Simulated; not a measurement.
# TaN: levels of theory

The task, for TaN: compare levels of theory.

Program: an electronic-structure code. Level of theory: DFT PBE, scalar-relativistic, plane waves, PAW, and further levels as typed in the inputs. These are calculated values, not measurements.

## 1. Starting point

It takes space group Fm-3m (No. 225, cubic). Conventional cell: a = 4.400 Å, b = 4.400 Å, c = 4.400 Å, α = 90.00°, β = 90.00°, γ = 90.00°. Around Ta (site symmetry m-3m) lie 6 N at 2.20 Å. N (site symmetry m-3m) is surrounded by 6 Ta at 2.20 Å.

Coordinates:

```
Ta N
1.0
     0.00000    2.20000    2.20000
     2.20000    0.00000    2.20000
     2.20000    2.20000    0.00000
Ta N
1 1
Direct
  0.00000 0.00000 0.00000
  0.50000 0.50000 0.50000
```

## 2. Relaxing cell and atoms: TaN, no spin

input.yaml reads:

```yaml
crystal:
  lattice:
    - [0.0, 2.2, 2.2]
    - [2.2, 0.0, 2.2]
    - [2.2, 2.2, 0.0]
  atoms:
    - { symbol: Ta, position: [0.0, 0.0, 0.0] }
    - { symbol: "N", position: [0.5, 0.5, 0.5] }
scf:
  occupations: { method: gaussian, width: 0.1 }
output:
  forces: true
  stress: true
  eigenvalues: true
hamiltonian:
  xc: pbe
kpoints:
  mp_grid: { grid: [16, 16, 16] }
relax:
  f_tol: 0.005
  max_steps: 60
  cell: { stress_tol: 0.02 }
```

Started as:

```console
$ dft run input.yaml --threads 2 --pin off --max-ram 14336MiB --backend cpu --events-out ev --progress --plain --runs-dir out
```

Standard output:

```text
Warning: RAYON_NUM_THREADS=2 ignored (pool sized by the plan → 2); use --threads N
Engine: dft, x86_64-unknown-linux-gnu
Pseudopotentials: kind: paw
Pseudopotential: Ta, paw, valence charge 13, recommended cutoff 420 eV (normal), Ta.paw
Pseudopotential: N, paw, valence charge 5, recommended cutoff 420 eV (normal), N.paw
Functional definition: PBE
  parameter kappa = 0.804
  parameter beta = 0.06672455060314922
  exchange = pbe_x(kappa = kappa, mu = beta*pi^2/3)
  correlation = pbe_c(beta = beta)
Crystal: 2 atoms, lattice volume = 21.296 Å³
Basis set: ecut = 420 eV, 411 PW (Γ), exchange–correlation on 48×48×48 points (8 copies of the dense FFT grid, shifted against one another)
Bands: 13, of which v1, the nominal top of the filled ones, is band 9 counted from 1 (8 counted from 0)
Symmetry: 48 space group operations
Space group: Fm-3m (ITA 225), of the structure as read, at distance tolerance 2.8e-5 Å
k-points: 145 of 4096
Non-local potential: Ta, projectors of the file, l = 0: 3, l = 1: 2, l = 2: 2, l = 3: 1
Non-local potential: N, projectors of the file, l = 0: 2, l = 1: 2, l = 2: 1
PAW form: soft (Blöchl's): semilocal exchange-correlation on the pseudo side does not see the compensation charge
PAW one-centre angular grid: Ta, 590 points (default); XC on 64 Gauss nodes
PAW one-centre angular grid: N, 110 points (default); XC on 64 Gauss nodes
Initial density: superposition of atomic densities (neutral atoms: chi_scale 0, normalization atom), corrected by the library's trained network
Initial wavefunctions: pseudopotential atomic-orbital guess
Functional: x = pbe(κ = 0.804, μ = 0.2195149727645171), c = pbe(β = 0.06672455060314922)
SCF iter   1: F=—  HF=-10317.914432 eV  |F-HF|=—  |Δ(HF+E_count)|=         —  Δρ=1.88e-3  dr2=4.67e-4  ethr=1.77e-3  ⟨swp⟩=5.5  Hψ=22287  notcnv=0  defer=81
automatic band count: the SCF goes on with 17 bands, as 13 were too few: the levels above may hold too much charge
preconditioner: auto → none  [metal: Δε(μ)=0.015 eV  Ē_g=15.538 eV  σ=0.100 eV  W_gap=0.08  n_scr=8 (ndim 8)  ℏωp=25.4 eV  f_vac=0.000  D(μ)=1.14/eV (n_scr^D=14)  sad-step TF]
SCF iter   2: F=—  HF=-10317.913998 eV  |F-HF|=—  |Δ(HF+E_count)|=   4.34e-4  Δρ=1.10e-3  dr2=1.68e-4  ethr=2.60e-6  ⟨swp⟩=2.2  Hψ=4311  notcnv=0  defer=82
SCF iter   3: F=—  HF=-10317.914097 eV  |F-HF|=—  |Δ(HF+E_count)|=   9.89e-5  Δρ=2.98e-4  dr2=1.53e-5  ethr=9.33e-7  ⟨swp⟩=2.2  Hψ=2821  notcnv=0  defer=82
SCF iter   4: F=—  HF=-10317.914090 eV  |F-HF|=—  |Δ(HF+E_count)|=   7.01e-6  Δρ=1.65e-4  dr2=4.18e-6  ethr=8.51e-8  ⟨swp⟩=1.0  Hψ=2115  notcnv=0  defer=82
iter 5 did not close the SCF: its close was put off for the readings that it lacked (scf_convergence_deferred on its scf_iter line)
SCF iter   5: F=-10317.914090 eV  HF=-10317.914090 eV  |F-HF|=4.03e-8  |Δ(HF+E_count)|=   3.81e-7  Δρ=2.19e-5  dr2=6.13e-8  ethr=2.32e-8  ⟨swp⟩=2.2  Hψ=2637  notcnv=0  defer=82
SCF iter   6: F=-10317.914090 eV  HF=-10317.914090 eV  |F-HF|=1.75e-8  |Δ(HF+E_count)|=   7.87e-9  Δρ=1.49e-5  dr2=2.48e-8  ethr=3.41e-10  ⟨swp⟩=5.6  Hψ=10289  notcnv=0
SCF 1 converged in 6 iterations: F = -10317.914090 eV  dr2 = 2.48e-8
relax step   1: F+E_penalty+E_count = -10317.91408958 eV  Δ(F+E_penalty+E_count) = +0.000e0 eV  max|allowed force component| = 3.129e-29 eV/Å  Δτ_max = 0.0000 Å  P = +3.971 GPa  Ω = 21.296 Å³  (6 SCF iters, dr2 threshold 1.00e-7 eV, accepted)
Crystal: 2 atoms, lattice volume = 21.647 Å³
Bands: 17, of which v1, the nominal top of the filled ones, is band 9 counted from 1 (8 counted from 0)
Initial density: handed on by an earlier stage of this run
Initial wavefunctions: those handed on with the density
iter 1 solved again at ethr=9.46e-6 eV; its pass at ethr=3.10e-3 eV (dr2=1.70e-3 eV) is discarded
SCF iter   1: F=—  HF=-10317.915911 eV  |F-HF|=—  |Δ(HF+E_count)|=         —  Δρ=2.72e-3  dr2=1.61e-3  ethr=9.46e-6  ⟨swp⟩=2.4  Hψ=13927  notcnv=0
preconditioner: auto → none  [metal: Δε(μ)=0.012 eV  Ē_g=15.328 eV  σ=0.100 eV  W_gap=0.07  n_scr=8 (ndim 8)  ℏωp=25.2 eV  f_vac=0.000  D(μ)=1.16/eV (n_scr^D=14)]
SCF iter   2: F=—  HF=-10317.915594 eV  |F-HF|=—  |Δ(HF+E_count)|=   3.17e-4  Δρ=1.02e-3  dr2=2.69e-4  ethr=8.93e-6  ⟨swp⟩=1.0  Hψ=2465  notcnv=0
SCF iter   3: F=—  HF=-10317.915528 eV  |F-HF|=—  |Δ(HF+E_count)|=   6.62e-5  Δρ=1.63e-4  dr2=6.35e-6  ethr=1.49e-6  ⟨swp⟩=1.0  Hψ=2465  notcnv=0
SCF iter   4: F=—  HF=-10317.915526 eV  |F-HF|=—  |Δ(HF+E_count)|=   2.11e-6  Δρ=2.30e-5  dr2=9.69e-8  ethr=3.53e-8  ⟨swp⟩=1.3  Hψ=2559  notcnv=0
iter 5 did not close the SCF: its close was put off for the readings that it lacked (scf_convergence_deferred on its scf_iter line)
SCF iter   5: F=-10317.915526 eV  HF=-10317.915526 eV  |F-HF|=2.35e-10  |Δ(HF+E_count)|=   2.91e-8  Δρ=4.68e-6  dr2=2.60e-9  ethr=5.39e-10  ⟨swp⟩=2.1  Hψ=3608  notcnv=0
SCF iter   6: F=-10317.915526 eV  HF=-10317.915526 eV  |F-HF|=7.28e-11  |Δ(HF+E_count)|=   1.37e-9  Δρ=8.39e-7  dr2=9.70e-11  ethr=1.45e-11  ⟨swp⟩=1.6  Hψ=6366  notcnv=0
SCF 2 converged in 6 iterations: F = -10317.915526 eV  dr2 = 9.70e-11
relax step   2: F+E_penalty+E_count = -10317.91552583 eV  Δ(F+E_penalty+E_count) = -1.436e-3 eV  max|allowed force component| = 9.466e-30 eV/Å  Δτ_max = 0.0000 Å  P = -1.579 GPa  Ω = 21.647 Å³  energy of the carried Pulay correction = -1.094e-3 eV  (6 SCF iters, dr2 threshold 2.00e-7 eV, accepted)
Crystal: 2 atoms, lattice volume = 21.546 Å³
iter 1 solved again at ethr=7.38e-7 eV; its pass at ethr=3.10e-3 eV (dr2=1.33e-4 eV) is discarded
SCF iter   1: F=—  HF=-10317.916380 eV  |F-HF|=—  |Δ(HF+E_count)|=         —  Δρ=7.66e-4  dr2=1.27e-4  ethr=7.38e-7  ⟨swp⟩=2.5  Hψ=13083  notcnv=0
preconditioner: auto → none  [metal: Δε(μ)=0.015 eV  Ē_g=15.401 eV  σ=0.100 eV  W_gap=0.08  n_scr=8 (ndim 8)  ℏωp=25.3 eV  f_vac=0.000  D(μ)=1.16/eV (n_scr^D=14)]
SCF iter   2: F=—  HF=-10317.916353 eV  |F-HF|=—  |Δ(HF+E_count)|=   2.69e-5  Δρ=2.87e-4  dr2=2.11e-5  ethr=7.05e-7  ⟨swp⟩=1.0  Hψ=2465  notcnv=0
SCF iter   3: F=—  HF=-10317.916348 eV  |F-HF|=—  |Δ(HF+E_count)|=   5.15e-6  Δρ=4.64e-5  dr2=5.09e-7  ethr=1.17e-7  ⟨swp⟩=1.0  Hψ=2465  notcnv=0
iter 4 did not close the SCF: its close was put off for the readings that it lacked (scf_convergence_deferred on its scf_iter line)
SCF iter   4: F=-10317.916347 eV  HF=-10317.916347 eV  |F-HF|=3.27e-9  |Δ(HF+E_count)|=   1.28e-7  Δρ=6.48e-6  dr2=7.47e-9  ethr=2.83e-9  ⟨swp⟩=1.3  Hψ=2586  notcnv=0
iter 5 did not close the SCF: its close was put off for the readings that it lacked (scf_convergence_deferred on its scf_iter line)
SCF iter   5: F=-10317.916347 eV  HF=-10317.916347 eV  |F-HF|=1.82e-11  |Δ(HF+E_count)|=   2.26e-9  Δρ=1.34e-6  dr2=2.12e-10  ethr=4.15e-11  ⟨swp⟩=2.1  Hψ=3640  notcnv=0
SCF iter   6: F=-10317.916347 eV  HF=-10317.916347 eV  |F-HF|=7.28e-12  |Δ(HF+E_count)|=  1.09e-10  Δρ=2.47e-7  dr2=8.53e-12  ethr=1.18e-12  ⟨swp⟩=1.0  Hψ=6138  notcnv=0
SCF 3 converged in 6 iterations: F = -10317.916347 eV  dr2 = 8.53e-12
relax step   3: F+E_penalty+E_count = -10317.91634740 eV  Δ(F+E_penalty+E_count) = -8.216e-4 eV  max|allowed force component| = 3.254e-30 eV/Å  Δτ_max = 0.0000 Å  P = -0.030 GPa  Ω = 21.546 Å³  energy of the carried Pulay correction = -7.808e-4 eV  (6 SCF iters, dr2 threshold 2.00e-7 eV, accepted)
[... 15 lines left out ...]
relax step   4: F+E_penalty+E_count = -10317.91635368 eV  Δ(F+E_penalty+E_count) = -6.280e-6 eV  max|allowed force component| = 4.667e-30 eV/Å  Δτ_max = 0.0000 Å  P = +0.000 GPa  Ω = 21.544 Å³  energy of the carried Pulay correction = -7.747e-4 eV  (7 SCF iters, dr2 threshold 2.29e-9 eV, accepted)
[... 16 lines left out ...]
relax step   5: F+E_penalty+E_count = -10317.91720826 eV  Δ(F+E_penalty+E_count) = -8.546e-4 eV  max|allowed force component| = 2.860e-30 eV/Å  Δτ_max = 0.0000 Å  P = +0.060 GPa  Ω = 21.544 Å³  stress off target by 5.96e-2 GPa  SCF on the basis re-selected at this cell (its energy is not comparable with the rows above)  (9 SCF iters)
[... 16 lines left out ...]
relax step   6: F+E_penalty+E_count = -10317.91719711 eV  Δ(F+E_penalty+E_count) = +1.115e-5 eV  max|allowed force component| = 3.270e-30 eV/Å  Δτ_max = 0.0000 Å  P = +0.001 GPa  Ω = 21.548 Å³  energy of the carried Pulay correction = -1.187e-5 eV  (7 SCF iters, dr2 threshold 8.89e-9 eV, accepted)
iter 1 solved again at ethr=5.31e-8 eV; its pass at ethr=3.10e-3 eV (dr2=9.55e-6 eV) is discarded
SCF iter   1: F=—  HF=-10317.917218 eV  |F-HF|=—  |Δ(HF+E_count)|=         —  Δρ=1.58e-6  dr2=9.68e-11  ethr=5.31e-8  ⟨swp⟩=3.1  Hψ=18588  notcnv=0
eigensolver tolerance schedule: the retry pair's looser diagonalisation over-reported the residual by 98688.61 of it (diagonalisation noise at an unbounded share of the residual, at the tolerance the schedule requests for it); recorded, not acted on — ethr = c·dr2/N_el stays at c = 1.0e-1
SCF iter   2: F=—  HF=-10317.917214 eV  |F-HF|=—  |Δ(HF+E_count)|=   3.68e-6  Δρ=7.77e-7  dr2=3.00e-11  ethr=1.00e-12  ⟨swp⟩=2.9  Hψ=4613  notcnv=0
SCF iter   3: F=—  HF=-10317.917214 eV  |F-HF|=—  |Δ(HF+E_count)|=  1.64e-11  Δρ=3.23e-7  dr2=3.20e-12  ethr=1.00e-12  ⟨swp⟩=1.0  Hψ=2465  notcnv=0
iter 4 did not close the SCF: its close was put off for the readings that it lacked (scf_convergence_deferred on its scf_iter line)
SCF iter   4: F=-10317.917214 eV  HF=-10317.917214 eV  |F-HF|=3.64e-12  |Δ(HF+E_count)|=  1.27e-11  Δρ=1.10e-7  dr2=3.27e-13  ethr=1.00e-12  ⟨swp⟩=1.0  Hψ=2465  notcnv=0
iter 5 did not close the SCF: its close was put off for the readings that it lacked (scf_convergence_deferred on its scf_iter line)
SCF iter   5: F=-10317.917214 eV  HF=-10317.917214 eV  |F-HF|=1.82e-12  |Δ(HF+E_count)|=  1.82e-12  Δρ=2.40e-8  dr2=2.35e-14  ethr=1.00e-12  ⟨swp⟩=1.0  Hψ=2465  notcnv=0
iter 6 did not close the SCF: its close was put off for the readings that it lacked (scf_convergence_deferred on its scf_iter line)
SCF iter   6: F=-10317.917214 eV  HF=-10317.917214 eV  |F-HF|=3.64e-12  |Δ(HF+E_count)|=  1.82e-12  Δρ=6.96e-9  dr2=4.84e-15  ethr=1.00e-12  ⟨swp⟩=1.0  Hψ=2465  notcnv=0
iter 7 did not close the SCF: its close was put off for the readings that it lacked (scf_convergence_deferred on its scf_iter line)
SCF iter   7: F=-10317.917214 eV  HF=-10317.917214 eV  |F-HF|=5.46e-12  |Δ(HF+E_count)|=  1.82e-12  Δρ=1.46e-9  dr2=2.34e-16  ethr=1.00e-12  ⟨swp⟩=1.0  Hψ=2465  notcnv=0
SCF iter   8: F=-10317.917214 eV  HF=-10317.917214 eV  |F-HF|=1.82e-12  |Δ(HF+E_count)|=    0.00e0  Δρ=1.51e-10  dr2=3.71e-18  ethr=1.00e-12  ⟨swp⟩=1.7  Hψ=5720  notcnv=0
SCF 7 converged in 8 iterations: F = -10317.917214 eV  dr2 = 3.71e-18
relax step   7: F+E_penalty+E_count = -10317.91721447 eV  Δ(F+E_penalty+E_count) = -1.736e-5 eV  max|allowed force component| = 4.470e-30 eV/Å  Δτ_max = 0.0000 Å  P = +0.001 GPa  Ω = 21.548 Å³  stress off target by 1.07e-3 GPa  SCF on the basis re-selected at this cell (its energy is not comparable with the rows above)  (8 SCF iters)
basis re-selected at this cell: Δ(F+E_penalty+E_count) = -1.736e-5 eV, ΔP = +0.000 GPa vs the last step (what re-selecting the basis moved, of the pressure what is left beyond the Pulay correction that the steps carried, after the strain that the cell walked since its last selection, with what the two solves' SCF thresholds leave and, on support functions, any second-order correction that the steps lacked; it is no measure of the basis error at this ecutwfc). This SCF's stress stands 1.07e-3 GPa from its target on what of the cell is left free (relax.cell.stress_tol is 2.00e-2 GPa) and its largest allowed force component is 4.47e-30 eV/Å (relax.f_tol is 5.00e-3 eV/Å): within both
SCF converged after 8 iterations
Free energy (F): -10317.917214 eV
Harris-Foulkes:  -10317.917214 eV  (|F-HF|=1.82e-12)
Internal energy: -10317.911428 eV  (E = F + TS)
E sigma→0 (E₀):  -10317.914321 eV
Entropy (-TS):   -0.005787 eV (-2.893 meV/atom)
Fermi energy:    21.392905 eV
--- Per-component energies (eV) ---
  E_band       = -49.171260
  E_kinetic    = 500.412342
  E_local      = -592.195208  (includes V_loc(G=0)·N_el)
  E_nonlocal   = 59.822258
  E_hartree    = 198.899789
  E_xc         = -279.956521
  E_vxc        = -282.422548  (∫ρ·V_xc dr)
  E_paw        = -8524.225342  (= ΣΔE_a)
  E_vpaw       = -132.587838  (= ΣTr[D̂ρ^β])
  E_aug_tail   = 0.000156  (compensation charges beyond the density's cutoff)
  E_ewald      = -1680.668902
  E_smearing   = -0.005787  (= −TS)
  E_closure    = 0.000000  (closes the sum)
  Σ components = -10317.917214   (vs F -10317.917214, Δ=0.00e0)
--- Forces (eV/Å), atoms counted from 1 ---
  atom   1  Ta    -0.00000000     0.00000000     0.00000000
  atom   2  N      0.00000000    -0.00000000    -0.00000000
  max |Σ_I F_I| component: 6.84e-30 eV/Å
--- Stress (GPa, compression-positive) ---
        0.001066      -0.000000      -0.000000
       -0.000000       0.001066      -0.000000
       -0.000000       0.000000       0.001066
  P = ⅓ Tr σ = 0.0011 GPa (0.011 kbar)
--- Band table (eV; the first three rows and the last of 145) ---
  k-point 0: bands = ["-48.0873", "-14.3403", "-14.3403", "-14.3403", "2.6602", "17.6077", "17.6077", "17.6077", "19.3379", "19.3379", "19.3379", "21.4776", "21.4776", "22.7874", "30.5709", "45.2091", "45.2091"]
  k-point 1: bands = ["-48.0853", "-14.3736", "-14.3433", "-14.3433", "2.7517", "17.1040", "17.2764", "17.2764", "19.4922", "19.4922", "19.5557", "21.8590", "21.8590", "23.0814", "30.8576", "43.7011", "44.4770"]
  k-point 2: bands = ["-48.0796", "-14.4675", "-14.3520", "-14.3520", "3.0165", "16.0775", "16.5856", "16.5856", "19.8538", "19.8538", "19.8797", "22.7897", "22.7897", "23.8279", "31.6514", "41.4882", "42.8600"]
  k-point 144: bands = ["-48.0169", "-14.8254", "-14.8254", "-14.6353", "4.5291", "14.0256", "14.6595", "14.6595", "21.2149", "21.2149", "24.8989", "25.3593", "25.8533", "31.1470", "33.1399", "33.1399", "36.3450"]
--- Relaxed structure (5 steps of the walk, 5 accepted, 2 SCFs on fresh bases) ---
  F+E_penalty+E_count = -10317.91721447 eV   max|allowed force component| = 4.470e-30 eV/Å   (the final SCF, on the basis selected at the relaxed cell)
  cell:  # Å, volume = 21.5475 Å³
    - [1.3757504488818095e-33, 2.208627332360541, 2.208627332360541]
    - [2.208627332360541, 3.311991821382133e-33, 2.208627332360541]
    - [2.208627332360541, 2.208627332360541, 1.8088570716779344e-33]
  atoms:
    - { symbol: Ta, position: [-6.56567026495543e-35, 1.8237972958211395e-34, 8.024708101612409e-35] }
    - { symbol: N, position: [0.5, 0.5, 0.5] }
```

Run time: 11 s. Hardware: 2 threads of Intel Xeon Platinum 8375C at 2.90GHz (Ice Lake), shared host; peak memory 0.42 GiB.

Relaxation path:

```csv
step,E - E(step 1) (eV/cell),largest force component (eV/Å),pressure (GPa),volume (Å³)
1,0.0000,0.0000,3.97,21.30
2,-0.0014,0.0000,-1.58,21.65
3,-0.0023,0.0000,-0.03,21.55
4,-0.0023,0.0000,0.00,21.54
5,-0.0031,0.0000,0.06,21.54
6,-0.0031,0.0000,0.00,21.55
7,-0.0031,0.0000,0.00,21.55
```

Step 1 is the start. Steps 5, 7 each repeat the geometry before them on a plane-wave basis chosen anew, so the energy can jump there without any move.

Lengths and angles in the start's conventional setting:

|  | before | after | change |
| --- | --- | --- | --- |
| a (Å) | 4.400 | 4.417 | +0.4 % |
| b (Å) | 4.400 | 4.417 | +0.4 % |
| c (Å) | 4.400 | 4.417 | +0.4 % |
| volume (Å³/atom) | 10.65 | 10.77 | +1.2 % |
| shortest distance (Å) | 2.200 | 2.209 | +0.4 % |
| space group (0.01 Å) | Fm-3m | Fm-3m | same |

The run keeps the 48 symmetry operations of the start, so it could not have lowered the symmetry.

[end of part 1 of 4]
